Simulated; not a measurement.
# HF/STO-3G run of CH3NOSSi (SMILES [H]/N=C1/S[SiH]1O)

Aim: the vertical singlet–triplet gap of CH3NOSSi at HF/STO-3G, from 2 runs. 

Program for the calculation: unnamed code.

93 further runs of the same task are left out: 93 set aside as unsound or not needed. Runs told in other sessions of the task aren't counted.

## 1. The structure to begin with

CH3NOSSi: 8 atoms, total charge 0, spin state singlet. As SMILES, `[H]/N=C1/S[SiH]1O`. Geometry: relaxed at PBE0-D4/def2-TZVP. This is one conformer, not always the lowest.

Bond lengths: N1–C2 1.252 Å, C2–S3 1.831 Å, C2–Si4 1.825 Å, S3–Si4 2.100 Å, Si4–O5 1.628 Å, N1–H6 1.020 Å, Si4–H7 1.472 Å, O5–H8 0.960 Å. Some angles: N1–C2–S3 127.6°, N1–C2–Si4 162.3°, S3–C2–Si4 70.1°, C2–S3–Si4 54.8°, C2–Si4–S3 55.1°, C2–Si4–O5 124.0°, S3–Si4–O5 121.8°, C2–N1–H6 110.6°, C2–Si4–H7 122.3°, S3–Si4–H7 120.6°.

## 2. The energy at HF/STO-3G

File in.yaml:

```yaml
crystal:
  periodic: [false, false, false]
  atoms:
    - symbol: "N"
      position_ang: [0.190900, 1.673800, 1.393300]
    - symbol: C
      position_ang: [0.219800, 0.565600, 0.811600]
    - symbol: S
      position_ang: [-0.007900, -1.092800, 1.554500]
    - symbol: Si
      position_ang: [0.323000, -0.715300, -0.484600]
    - symbol: O
      position_ang: [-0.831600, -0.972800, -1.603400]
    - symbol: H
      position_ang: [0.347300, 2.431900, 0.729100]
    - symbol: H
      position_ang: [1.597600, -1.091500, -1.118200]
    - symbol: H
      position_ang: [-1.746800, -0.856000, -1.337900]
basis:
  gaussian: {orbitals: STO-3G}
hamiltonian: {xc: hf}
accuracy: high
output: {orbitals: {seedname: orbitals}}
```

Command:

```sh
dft run in.yaml --threads 1 --pin off --max-ram 2610MiB --events-out events.jsonl --progress --plain --runs-dir runs
```

The program printed:

```text
Warning: RAYON_NUM_THREADS=1 ignored (pool sized by the plan → 1); use --threads N
Functional definition: HF
  name "HF"
  exchange = exact_x
  correlation = 0
751 factors; integrals over basis functions are off by at most 2.8e-8 eV
mean field evaluation 1: about -23001.4917 eV, gradient 3.5e1 eV
mean field evaluation 2: about -23001.6099 eV, gradient 3.5e1 eV
mean field evaluation 4: about -23005.8092 eV, gradient 2.7e0 eV
mean field evaluation 8: about -23005.8715 eV, gradient 2.2e-2 eV
mean field -23005.86819047 eV, -845.4500620621 hartree, gradient 2.2e-8 eV, S^2 0.000000; 0 other end points of the search recorded, 0 dependent functions left out
reference -23005.86819047 eV, -845.4500620621 hartree; 27, 27 occupied and 9, 9 virtual orbitals, 751 factors
Total energy: -23005.86819047 eV, -845.4500620621 hartree
```

Wall time 0.42 s (1 thread of Arm Neoverse V2, shared host).

## 3. The triplet at the same level

File run.yaml:

```yaml
crystal:
  periodic: [false, false, false]
  atoms:
    - {symbol: N, position_ang: [0.190900, 1.673800, 1.393300]}
    - {symbol: C, position_ang: [0.219800, 0.565600, 0.811600]}
    - {symbol: S, position_ang: [-0.007900, -1.092800, 1.554500]}
    - {symbol: Si, position_ang: [0.323000, -0.715300, -0.484600]}
    - {symbol: O, position_ang: [-0.831600, -0.972800, -1.603400]}
    - {symbol: H, position_ang: [0.347300, 2.431900, 0.729100]}
    - {symbol: H, position_ang: [1.597600, -1.091500, -1.118200]}
    - {symbol: H, position_ang: [-1.746800, -0.856000, -1.337900]}
basis:
  gaussian:
    orbitals: STO-3G
accuracy: high
hamiltonian:
  xc: hf
output: {orbitals: {seedname: orbitals}}
magnetization:
  spin_polarized: true
  initial_magnetization: 2
```

Command:

```sh
dft run run.yaml --threads 1 --pin off --max-ram 2610MiB --events-out events.jsonl --progress --plain --runs-dir runs
```

The program printed:

```text
Warning: RAYON_NUM_THREADS=1 ignored (pool sized by the plan → 1); use --threads N
Functional definition: HF
  name "HF"
  exchange = exact_x
  correlation = 0
751 factors; integrals over basis functions are off by at most 2.8e-8 eV
mean field evaluation 1: about -22997.1434 eV, gradient 2.2e1 eV
mean field evaluation 2: about -22997.3011 eV, gradient 2.2e1 eV
mean field evaluation 4: about -23001.4486 eV, gradient 2.6e0 eV
mean field evaluation 8: about -23001.9821 eV, gradient 5.2e-1 eV
mean field evaluation 16: about -23002.0021 eV, gradient 4.9e-2 eV
mean field evaluation 32: about -23001.9222 eV, gradient 4.2e-1 eV
mean field evaluation 64: about -23001.9648 eV, gradient 2.1e-1 eV
mean field evaluation 96: about -23001.8104 eV, gradient 5.2e-1 eV
mean field -23002.02965599 eV, -845.3089985220 hartree, gradient 1.6e-8 eV, S^2 2.011385; 2 other end points of the search recorded, 0 dependent functions left out
reference -23002.02965599 eV, -845.3089985220 hartree; 28, 26 occupied and 8, 10 virtual orbitals, 751 factors
Total energy: -23002.02965599 eV, -845.3089985220 hartree
```

Run time: 1.2 s. Hardware: 1 thread of Arm Neoverse V2, shared host; peak memory 0.11 GiB.

## 4. Summary of results

At HF/STO-3G:

| quantity | value |
| --- | --- |
| singlet: total energy | -845.45006 Eh |
| singlet: HOMO energy | -6.61 eV |
| singlet: LUMO energy | 8.13 eV |
| singlet: HOMO–LUMO gap | 14.75 eV |
| triplet: total energy | -845.30900 Eh |
| triplet: HOMO energy (highest over α and β) | -3.68 eV |
| triplet: LUMO energy (lowest over α and β) | 4.23 eV |
| triplet: ⟨S²⟩ | 2.011 |
| vertical energy of the triplet above the singlet | 3.839 eV |

**Reading.** At this shape the triplet lies 3.84 eV (370 kJ/mol) above the singlet. In a minimal basis such a difference can be off by several eV, whatever the method.
